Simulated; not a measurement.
**Y2Hg: what a guessed cell relaxes into**

Where does this trial cell of Y2Hg go when cell and atoms are let free?

Computed with an electronic-structure code (DFT PBE, scalar-relativistic, plane waves, PAW, unless a step's input says otherwise).

### Step 1. The starting structure

It takes space group P-3m1 (No. 164, trigonal). The conventional cell has a = 3.614 Å, b = 3.614 Å, c = 8.443 Å, α = 90.00°, β = 90.00°, γ = 120.00°. Y (site symmetry 3m) is surrounded by 3 Hg at 3.40 Å and 9 Y at 3.61 to 3.71 Å. Hg (site symmetry -3m) has 6 Y at 3.40 Å and 6 Hg at 3.61 Å in its first shell of neighbours.

As a file:

```
Y Hg
1.0
     3.61430    0.00000    0.00000
    -1.80715    3.13008    0.00000
     0.00000    0.00000    8.44272
Y Hg
2 1
Direct
  0.33333 0.66667 0.31846
  0.66667 0.33333 0.68154
  0.00000 0.00000 0.00000
```

Recipe of the guess: close-packed layers stacked ABC|A (P-3m1, No. 164). The dimensions are guesses.

### Step 2. The guess as it stands, on a coarse mesh

The input, input.yaml:

```yaml
crystal:
  lattice:
    - [3.61430016, 0.0, 0.0]
    - [-1.80715008, 3.13007576, 0.0]
    - [0.0, 0.0, 8.44272027]
  atoms:
    - { symbol: "Y", position: [0.33333333, 0.66666667, 0.31846072] }
    - { symbol: "Y", position: [0.66666667, 0.33333333, 0.68153928] }
    - { symbol: Hg, position: [0.0, 0.0, 0.0] }
basis:
  ecutwfc: 420
kpoints:
  mp_grid: { grid: [6, 6, 2] }
hamiltonian:
  xc: pbe
scf:
  occupations: { method: gaussian, width: 0.1 }
  lower_state_search: "off"
output:
  forces: true
  stress: true
  eigenvalues: true
```

Run with:

```console
$ dft run input.yaml --threads 1 --pin off --max-ram 2560MiB --backend cpu --events-out ev --progress --plain --runs-dir out
```

Standard output (excerpt; [...] marks lines left out):

```text
Warning: RAYON_NUM_THREADS=1 ignored (pool sized by the plan → 1); use --threads N
[...]
Pseudopotentials: kind: paw
Pseudopotential: Y, paw, valence charge 11, recommended cutoff 420 eV (normal), Y.paw
Pseudopotential: Hg, paw, valence charge 20, recommended cutoff 420 eV (normal), Hg.paw
Functional definition: PBE
[...]
Crystal: 3 atoms, lattice volume = 95.513 Å³
Basis set: ecut = 420 eV, 1853 PW (Γ), exchange–correlation on 50×50×120 points (8 copies of the dense FFT grid, shifted against one another)
Bands: 26, of which v1, the nominal top of the filled ones, is band 21 counted from 1 (20 counted from 0)
Symmetry: 12 space group operations
Space group: P-3m1 (ITA 164), of the structure as read, at distance tolerance 4.6e-5 Å
[...]
SCF iter   6: F=-21511.269588 eV  HF=-21511.269588 eV  |F-HF|=3.14e-8  |Δ(HF+E_count)|=   4.09e-8  Δρ=4.99e-6  dr2=5.75e-8  ethr=2.38e-10  ⟨swp⟩=4.8  Hψ=1413  notcnv=0
[...]
SCF converged after 6 iterations
Free energy (F): -21511.269588 eV
[...]
E sigma→0 (E₀):  -21511.257333 eV
Entropy (-TS):   -0.024509 eV (-8.170 meV/atom)
Fermi energy:    9.938347 eV
[...]
--- Forces (eV/Å), atoms counted from 1 ---
  atom   1  Y     -0.00000000     0.00000000    -0.22946514
  atom   2  Y      0.00000000    -0.00000000     0.22946514
  atom   3  Hg    -0.00000000     0.00000000     0.00000000
[...]
--- Stress (GPa, compression-positive) ---
       -1.499947      -0.000000      -0.000000
       -0.000000      -1.499947       0.000000
        0.000000       0.000000      -6.316899
  P = ⅓ Tr σ = -3.1056 GPa (-31.056 kbar)
--- Band table (eV; the first three rows and the last of 14) ---
[... band rows left out ...]
[...]
```

Wall time 3.8 s (1 thread of Intel Xeon at 2.50GHz (Skylake/Cascade Lake), shared host); peak memory 0.37 GiB.

From the probe: pressure -3.1 GPa, largest force 0.23 eV/Å, gap on this mesh none (metal). The relaxation goes to the converged mesh at once.

(Continued in part 2 of 3.)
